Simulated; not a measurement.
# Filling a parabolic well with ω = 0.374 hartree*, with a point charge of +2 at the centre, 26 to 29 electrons, part 2 of 2

a radial solver, non-relativistic spin-polarised Kohn-Sham, PBEsol, spherically averaged shells.

## (4) Electron number 28

Candidate: add 2p up. The run's settings:

```ini
kind = parabolic
xc = PBESOL
omega = 0.374  # hartree
z = 2  # e
electrons = 28
background = 0  # e
configuration = 1s2 1p6 1d10 2s2 1f(up 7, down 0) 2p(up 1, down 0)
```

From the run's result record (rounded, not every field):

```text
{
  "status": "converged",
  "energy_total [hartree]": 105.135317,
  "energy_kinetic [hartree]": 10.65092,
  "energy_external [hartree]": 18.95859,
  "energy_hartree [hartree]": 83.48071,
  "energy_xc [hartree]": -7.954909,
  "energy_background [hartree]": 0.0,
  "orbitals [level, occupation, hartree, mean radius in bohr]": [
    ["1s up", 1, 5.95097, 0.996759],
    ["1p up", 3, 6.54425, 3.96728],
    ["1d up", 5, 6.68855, 4.5751],
    ["2s up", 1, 6.50774, 4.00236],
    ["1f up", 7, 6.84543, 4.95277],
    ["2p up", 1, 6.87968, 3.97335],
    ["1s down", 1, 5.95869, 0.982515],
    ["1p down", 3, 6.57766, 3.86986],
    ["1d down", 5, 6.72914, 4.50608],
    ["2s down", 1, 6.54065, 3.91015]
  ],
  "r2_mean [bohr^2]": 19.81323,
  "mag [bohr magneton]": 8,
  "err": 1.7e-09
}
```

Candidate: add 1f down. Changed: configuration = 1s2 1p6 1d10 2s2 1f(up 7, down 1).

Result:

```text
{
  "status": "converged",
  "energy_total [hartree]": 105.145403,
  "energy_kinetic [hartree]": 10.66507,
  "energy_external [hartree]": 19.04388,
  "energy_hartree [hartree]": 83.38151,
  "energy_xc [hartree]": -7.945054,
  "energy_background [hartree]": 0.0,
  "orbitals [level, occupation, hartree, mean radius in bohr]": [
    ["1s up", 1, 5.91154, 0.97297],
    ["1p up", 3, 6.54558, 3.92376],
    ["1d up", 5, 6.69286, 4.5559],
    ["2s up", 1, 6.50781, 3.96876],
    ["1f up", 7, 6.85105, 4.9431],
    ["1s down", 1, 5.90827, 0.973528],
    ["1p down", 3, 6.56702, 3.78871],
    ["1d down", 5, 6.7242, 4.48962],
    ["2s down", 1, 6.53172, 3.86377],
    ["1f down", 1, 6.88699, 4.91282]
  ],
  "r2_mean [bohr^2]": 19.81868,
  "mag [bohr magneton]": 6,
  "err": 1.1e-09
}
```

Candidate: add 2p down. Changed: configuration = 1s2 1p6 1d10 2s2 1f(up 7, down 0) 2p(up 0, down 1).

Result:

```text
{
  "status": "converged",
  "energy_total [hartree]": 105.156729,
  "energy_kinetic [hartree]": 10.65793,
  "energy_external [hartree]": 18.96912,
  "energy_hartree [hartree]": 83.46763,
  "energy_xc [hartree]": -7.937948,
  "energy_background [hartree]": 0.0,
  "orbitals [level, occupation, hartree, mean radius in bohr]": [
    ["1s up", 1, 5.96169, 0.983612],
    ["1p up", 3, 6.54958, 4.01356],
    ["1d up", 5, 6.69094, 4.5787],
    ["2s up", 1, 6.51045, 4.02367],
    ["1f up", 7, 6.8476, 4.9467],
    ["1s down", 1, 5.94735, 0.996083],
    ["1p down", 3, 6.56985, 3.8195],
    ["1d down", 5, 6.72474, 4.50529],
    ["2s down", 1, 6.53601, 3.88756],
    ["2p down", 1, 6.89998, 4.03585]
  ],
  "r2_mean [bohr^2]": 19.81883,
  "mag [bohr magneton]": 6,
  "err": 1.7e-09
}
```

Candidate: move 2p up to 1f down: the same state as a run above.

Candidate: move 2p up to 3s up. Changed: configuration = 1s2 1p6 1d10 2s2 1f(up 7, down 0) 3s(up 1, down 0).

Result:

```text
{
  "status": "converged",
  "energy_total [hartree]": 105.146843,
  "energy_kinetic [hartree]": 10.81217,
  "energy_external [hartree]": 18.85515,
  "energy_hartree [hartree]": 83.45997,
  "energy_xc [hartree]": -7.980446,
  "energy_background [hartree]": 0.0,
  "orbitals [level, occupation, hartree, mean radius in bohr]": [
    ["1s up", 1, 5.95373, 0.996668],
    ["1p up", 3, 6.54246, 3.96466],
    ["1d up", 5, 6.68701, 4.57028],
    ["2s up", 1, 6.50568, 3.99344],
    ["1f up", 7, 6.84422, 4.9504],
    ["3s up", 1, 6.88986, 4.20525],
    ["1s down", 1, 5.96797, 1.00447],
    ["1p down", 3, 6.57484, 3.84649],
    ["1d down", 5, 6.72794, 4.4998],
    ["2s down", 1, 6.54073, 3.90559]
  ],
  "r2_mean [bohr^2]": 19.84244,
  "mag [bohr magneton]": 8,
  "err": 1.1e-09
}
```

Candidate: move 1f up to 2p up. Changed: configuration = 1s2 1p6 1d10 2s2 1f(up 6, down 0) 2p(up 2, down 0).

Result:

```text
{
  "status": "converged",
  "energy_total [hartree]": 105.172387,
  "energy_kinetic [hartree]": 10.63617,
  "energy_external [hartree]": 18.89629,
  "energy_hartree [hartree]": 83.57016,
  "energy_xc [hartree]": -7.930232,
  "energy_background [hartree]": 0.0,
  "orbitals [level, occupation, hartree, mean radius in bohr]": [
    ["1s up", 1, 5.98879, 1.01961],
    ["1p up", 3, 6.5462, 4.00083],
    ["1d up", 5, 6.68829, 4.5888],
    ["2s up", 1, 6.51084, 4.02483],
    ["1f up", 6, 6.84423, 4.96072],
    ["2p up", 2, 6.88441, 3.98446],
    ["1s down", 1, 6.00609, 0.992175],
    ["1p down", 3, 6.58207, 3.96661],
    ["1d down", 5, 6.72684, 4.53686],
    ["2s down", 1, 6.54353, 3.97285]
  ],
  "r2_mean [bohr^2]": 19.81722,
  "mag [bohr magneton]": 8,
  "err": 1.5e-09
}
```

Candidate: move 1f up to 1f down. Changed: configuration = 1s2 1p6 1d10 2s2 1f(up 6, down 1) 2p(up 1, down 0).

Result:

```text
{
  "status": "converged",
  "energy_total [hartree]": 105.174366,
  "energy_kinetic [hartree]": 10.64621,
  "energy_external [hartree]": 18.97685,
  "energy_hartree [hartree]": 83.46467,
  "energy_xc [hartree]": -7.913362,
  "energy_background [hartree]": 0.0,
  "orbitals [level, occupation, hartree, mean radius in bohr]": [
    ["1s up", 1, 5.94881, 0.996286],
    ["1p up", 3, 6.54697, 3.94811],
    ["1d up", 5, 6.69259, 4.5675],
    ["2s up", 1, 6.51079, 3.98804],
    ["1f up", 6, 6.84998, 4.95049],
    ["2p up", 1, 6.88105, 3.98104],
    ["1s down", 1, 5.95756, 0.982224],
    ["1p down", 3, 6.57253, 3.89545],
    ["1d down", 5, 6.72212, 4.52118],
    ["2s down", 1, 6.53512, 3.93118],
    ["1f down", 1, 6.88276, 4.92022]
  ],
  "r2_mean [bohr^2]": 19.82074,
  "mag [bohr magneton]": 6,
  "err": 1.8e-09
}
```

| candidate | configuration | above the lowest (hartree*) |
| --- | --- | --- |
| add 2p up | 1s2 1p6 1d10 2s2 1f(up 7, down 0) 2p(up 1, down 0) | lowest |
| add 1f down | 1s2 1p6 1d10 2s2 1f(up 7, down 1) | 0.0101 |
| add 2p down | 1s2 1p6 1d10 2s2 1f(up 7, down 0) 2p(up 0, down 1) | 0.0214 |
| move 2p up to 1f down | 1s2 1p6 1d10 2s2 1f(up 7, down 1) | 0.0101 |
| move 2p up to 3s up | 1s2 1p6 1d10 2s2 1f(up 7, down 0) 3s(up 1, down 0) | 0.0115 |
| move 1f up to 2p up | 1s2 1p6 1d10 2s2 1f(up 6, down 0) 2p(up 2, down 0) | 0.0371 |
| move 1f up to 1f down | 1s2 1p6 1d10 2s2 1f(up 6, down 1) 2p(up 1, down 0) | 0.0390 |

Lowest: 1s2 1p6 1d10 2s2 1f(up 7, down 0) 2p(up 1, down 0).

## (5) Electron number 29

Candidate: add 2p up. The run's settings:

```ini
kind = parabolic
xc = PBESOL
omega = 0.374  # hartree
z = 2  # e
electrons = 29
background = 0  # e
configuration = 1s2 1p6 1d10 2s2 1f(up 7, down 0) 2p(up 2, down 0)
```

From the run's result record (rounded, not every field):

```text
{
  "status": "converged",
  "energy_total [hartree]": 112.098506,
  "energy_kinetic [hartree]": 10.92139,
  "energy_external [hartree]": 20.97563,
  "energy_hartree [hartree]": 88.42115,
  "energy_xc [hartree]": -8.21967,
  "energy_background [hartree]": 0.0,
  "orbitals [level, occupation, hartree, mean radius in bohr]": [
    ["1s up", 1, 6.15531, 1.01665],
    ["1p up", 3, 6.71478, 4.03412],
    ["1d up", 5, 6.8545, 4.6286],
    ["2s up", 1, 6.67917, 4.05782],
    ["1f up", 7, 7.00777, 5.00205],
    ["2p up", 2, 7.04671, 4.00726],
    ["1s down", 1, 6.17202, 0.989299],
    ["1p down", 3, 6.75362, 3.98494],
    ["1d down", 5, 6.89699, 4.56971],
    ["2s down", 1, 6.7151, 3.99378]
  ],
  "r2_mean [bohr^2]": 20.3221,
  "mag [bohr magneton]": 9,
  "err": 1.7e-09
}
```

Candidate: add 1f down. Changed: configuration = 1s2 1p6 1d10 2s2 1f(up 7, down 1) 2p(up 1, down 0).

Result:

```text
{
  "status": "converged",
  "energy_total [hartree]": 112.106103,
  "energy_kinetic [hartree]": 10.93094,
  "energy_external [hartree]": 21.05757,
  "energy_hartree [hartree]": 88.31731,
  "energy_xc [hartree]": -8.199716,
  "energy_background [hartree]": 0.0,
  "orbitals [level, occupation, hartree, mean radius in bohr]": [
    ["1s up", 1, 6.11558, 0.993931],
    ["1p up", 3, 6.71548, 3.98151],
    ["1d up", 5, 6.85863, 4.60794],
    ["2s up", 1, 6.67908, 4.02067],
    ["1f up", 7, 7.01326, 4.99248],
    ["2p up", 1, 7.04321, 4.00442],
    ["1s down", 1, 6.12379, 0.979989],
    ["1p down", 3, 6.74399, 3.91111],
    ["1d down", 5, 6.89226, 4.55355],
    ["2s down", 1, 6.70666, 3.94982],
    ["1f down", 1, 7.05061, 4.95915]
  ],
  "r2_mean [bohr^2]": 20.32648,
  "mag [bohr magneton]": 7,
  "err": 1.7e-09
}
```

Candidate: add 3s up. Changed: configuration = 1s2 1p6 1d10 2s2 1f(up 7, down 0) 2p(up 1, down 0) 3s(up 1, down 0).

Result:

```text
{
  "status": "converged",
  "energy_total [hartree]": 112.109126,
  "energy_kinetic [hartree]": 11.08177,
  "energy_external [hartree]": 20.86883,
  "energy_hartree [hartree]": 88.40038,
  "energy_xc [hartree]": -8.241851,
  "energy_background [hartree]": 0.0,
  "orbitals [level, occupation, hartree, mean radius in bohr]": [
    ["1s up", 1, 6.15736, 1.01834],
    ["1p up", 3, 6.71285, 4.02798],
    ["1d up", 5, 6.85302, 4.62343],
    ["2s up", 1, 6.67728, 4.04832],
    ["1f up", 7, 7.00663, 4.99962],
    ["2p up", 1, 7.04542, 4.02092],
    ["3s up", 1, 7.05554, 4.22494],
    ["1s down", 1, 6.18283, 1.01334],
    ["1p down", 3, 6.75108, 3.96387],
    ["1d down", 5, 6.89584, 4.5637],
    ["2s down", 1, 6.71526, 3.98862]
  ],
  "r2_mean [bohr^2]": 20.35008,
  "mag [bohr magneton]": 9,
  "err": 1.7e-09
}
```

Candidate: move 2p up to 1f down: the same state as a run above.

Candidate: move 2p up to 3s up: the same state as a run above.

Candidate: move 1f up to 2p up. Changed: configuration = 1s2 1p6 1d10 2s2 1f(up 6, down 0) 2p(up 3, down 0).

Result:

```text
{
  "status": "converged",
  "energy_total [hartree]": 112.140957,
  "energy_kinetic [hartree]": 10.9104,
  "energy_external [hartree]": 20.91803,
  "energy_hartree [hartree]": 88.51426,
  "energy_xc [hartree]": -8.201732,
  "energy_background [hartree]": 0.0,
  "orbitals [level, occupation, hartree, mean radius in bohr]": [
    ["1s up", 1, 6.1928, 1.03915],
    ["1p up", 3, 6.71699, 4.07328],
    ["1d up", 5, 6.85423, 4.64385],
    ["2s up", 1, 6.68227, 4.08243],
    ["1f up", 6, 7.0065, 5.01047],
    ["2p up", 3, 7.05263, 4.02118],
    ["1s down", 1, 6.21722, 0.999354],
    ["1p down", 3, 6.75709, 4.07391],
    ["1d down", 5, 6.89462, 4.59938],
    ["2s down", 1, 6.71756, 4.05326]
  ],
  "r2_mean [bohr^2]": 20.32728,
  "mag [bohr magneton]": 9,
  "err": 1.7e-09
}
```

Candidate: move 1f up to 1f down. Changed: configuration = 1s2 1p6 1d10 2s2 1f(up 6, down 1) 2p(up 2, down 0).

Result:

```text
{
  "status": "converged",
  "energy_total [hartree]": 112.138885,
  "energy_kinetic [hartree]": 10.91802,
  "energy_external [hartree]": 20.99438,
  "energy_hartree [hartree]": 88.40412,
  "energy_xc [hartree]": -8.177632,
  "energy_background [hartree]": 0.0,
  "orbitals [level, occupation, hartree, mean radius in bohr]": [
    ["1s up", 1, 6.15339, 1.0161],
    ["1p up", 3, 6.7175, 4.0163],
    ["1d up", 5, 6.85839, 4.62181],
    ["2s up", 1, 6.68217, 4.04449],
    ["1f up", 6, 7.0121, 5.00033],
    ["2p up", 2, 7.048, 4.01477],
    ["1s down", 1, 6.171, 0.989246],
    ["1p down", 3, 6.74833, 4.00832],
    ["1d down", 5, 6.89008, 4.58333],
    ["2s down", 1, 6.70953, 4.01314],
    ["1f down", 1, 7.04644, 4.96646]
  ],
  "r2_mean [bohr^2]": 20.32983,
  "mag [bohr magneton]": 7,
  "err": 1.1e-09
}
```

| candidate | configuration | above the lowest (hartree*) |
| --- | --- | --- |
| add 2p up | 1s2 1p6 1d10 2s2 1f(up 7, down 0) 2p(up 2, down 0) | lowest |
| add 1f down | 1s2 1p6 1d10 2s2 1f(up 7, down 1) 2p(up 1, down 0) | 0.00760 |
| add 3s up | 1s2 1p6 1d10 2s2 1f(up 7, down 0) 2p(up 1, down 0) 3s(up 1, down 0) | 0.0106 |
| move 2p up to 1f down | 1s2 1p6 1d10 2s2 1f(up 7, down 1) 2p(up 1, down 0) | 0.00760 |
| move 2p up to 3s up | 1s2 1p6 1d10 2s2 1f(up 7, down 0) 2p(up 1, down 0) 3s(up 1, down 0) | 0.0106 |
| move 1f up to 2p up | 1s2 1p6 1d10 2s2 1f(up 6, down 0) 2p(up 3, down 0) | 0.0425 |
| move 1f up to 1f down | 1s2 1p6 1d10 2s2 1f(up 6, down 1) 2p(up 2, down 0) | 0.0404 |

The series goes on from 1s2 1p6 1d10 2s2 1f(up 7, down 0) 2p(up 2, down 0).

## (6) The series side by side

| N | configuration | unpaired | chemical potential (hartree*) | addition energy (hartree*) | rms radius (bohr*) |
| --- | --- | --- | --- | --- | --- |
| 26 | 1s2 1p6 1d10 2s2 1f(up 6, down 0) | 6 | 6.431 | 0.167 | 4.33 |
| 27 | 1s2 1p6 1d10 2s2 1f(up 7, down 0) | 7 | 6.598 | 0.198 | 4.39 |
| 28 | 1s2 1p6 1d10 2s2 1f(up 7, down 0) 2p(up 1, down 0) | 8 | 6.796 | 0.167 | 4.45 |
| 29 | 1s2 1p6 1d10 2s2 1f(up 7, down 0) 2p(up 2, down 0) | 9 | 6.963 | - | 4.51 |

Chemical potential E(N) - E(N-1); addition energy E(N+1) + E(N-1) - 2E(N).

Density of N = 29:

r (bohr*), 4πr² × density and a bar:
```
     0.18       0.75 ###
     0.86       1.60 ######
     1.54       1.26 ####
     2.22       2.05 #######
     2.90       3.67 #############
     3.58       5.88 #####################
     4.26       8.00 ############################
     4.94       8.51 ##############################
     5.62       6.45 #######################
     6.30       3.21 ###########
     6.98       1.01 ####
     7.66       0.20 #
     8.34       0.03 
     9.02       0.00
```

## (7) What came out

This closing draws on all 2 parts.

| quantity | value |
| --- | --- |
| closed shells at N | none in this range |
| largest addition energy | 0.198 hartree* at N = 27 (of N = 26 to 28) |
| most unpaired electrons | 9 at N = 29 |
| configuration at N = 29 | 1s2 1p6 1d10 2s2 1f(up 7, down 0) 2p(up 2, down 0) |

In words: No closed-shell configuration falls in this range; the second difference peaks at N = 27, where a shell is half full. Among the lowest states kept at each count, up to 9 electrons are unpaired (N = 29), since exchange favours parallel spins. Only a few candidates are tried at each count, so a lower state may have been missed.
